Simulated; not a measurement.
**AlH₄BrN₂: two torsions**

Method: RKS CAM-B3LYP-D4/def2-SVP; program: unnamed code.

### 1 Starting geometry

SMILES `[NH2][Al]([NH2])[Br]`, 8 atoms, charge 0, spin multiplicity 1.

Atoms are counted from 1 here; the program's logs count them from 0.

Bond lengths: N1–Al2 1.776 Å, N1–H5 1.021 Å, N1–H6 1.021 Å, Al2–N3 1.776 Å, Al2–Br4 2.276 Å, N3–H7 1.021 Å, N3–H8 1.021 Å. Angles: Al2–N1–H5 123.3°, Al2–N1–H6 126.4°, H5–N1–H6 110.3°, N1–Al2–N3 123.9°, N1–Al2–Br4 118.1°, N3–Al2–Br4 118.1°, Al2–N3–H7 126.4°, Al2–N3–H8 123.3°, H7–N3–H8 110.3°.

As a file:

```xyz
8
charge 0, multiplicity 1
N    -0.27257    1.57347   -0.10538
Al   -0.16422   -0.17253   -0.41332
N     0.57040   -1.33259    0.71351
Br   -1.01682   -0.97066   -2.36663
H    -0.67460    2.23654   -0.77019
H     0.04161    2.06112    0.73503
H     0.98936   -1.11570    1.61916
H     0.61904   -2.33653    0.53201
```

This geometry comes from a loose relaxation at PBE in a small basis, which is not shown.

### 3 Setting up the map

The axes are (1) dihedral H5–N1–Al2–N3: 12 values from −180 to 150 °, periodic; (2) dihedral N1–Al2–N3–H7: 12 values from −180 to 150 °, periodic.

Nothing else is relaxed (all other coordinates rigid). Energies count from the relaxed molecule at the same level. Points are written as (first, second).

(The set-up runs are not shown.)

### 4 Grid point (60°, 0°)

Contents of input.yaml:

```yaml
crystal:
  periodic: [false, false, false]
  atoms:
    - { symbol: "N", position_ang: [-0.270062, 1.556876, -0.105404] }
    - { symbol: Al, position_ang: [-0.164336, -0.172561, -0.413094] }
    - { symbol: "N", position_ang: [0.689676, -0.868794, -1.785218] }
    - { symbol: Br, position_ang: [-1.182144, -1.577034, 1.033468] }
    - { symbol: H, position_ang: [-0.6864, 2.219382, -0.750039] }
    - { symbol: H, position_ang: [0.065843, 2.037495, 0.721454] }
    - { symbol: H, position_ang: [1.184953, -0.353273, -2.503866] }
    - { symbol: H, position_ang: [0.751689, -1.864831, -1.963753] }
basis:
  gaussian: { orbitals: def2-SVP }
hamiltonian:
  xc: { name: CAM-B3LYP }
  dispersion: d4
output:
  forces: true
```

Launch:

```
> dft run input.yaml --threads 1 --pin off --max-ram 2560MiB --backend cpu --events-out ev --progress --plain --runs-dir out
```

What time and memory should one allow on 1 thread of Intel Xeon 6975P-C (Granite Rapids), shared host?

About 2.6 s, with a peak of 0.24 GiB.
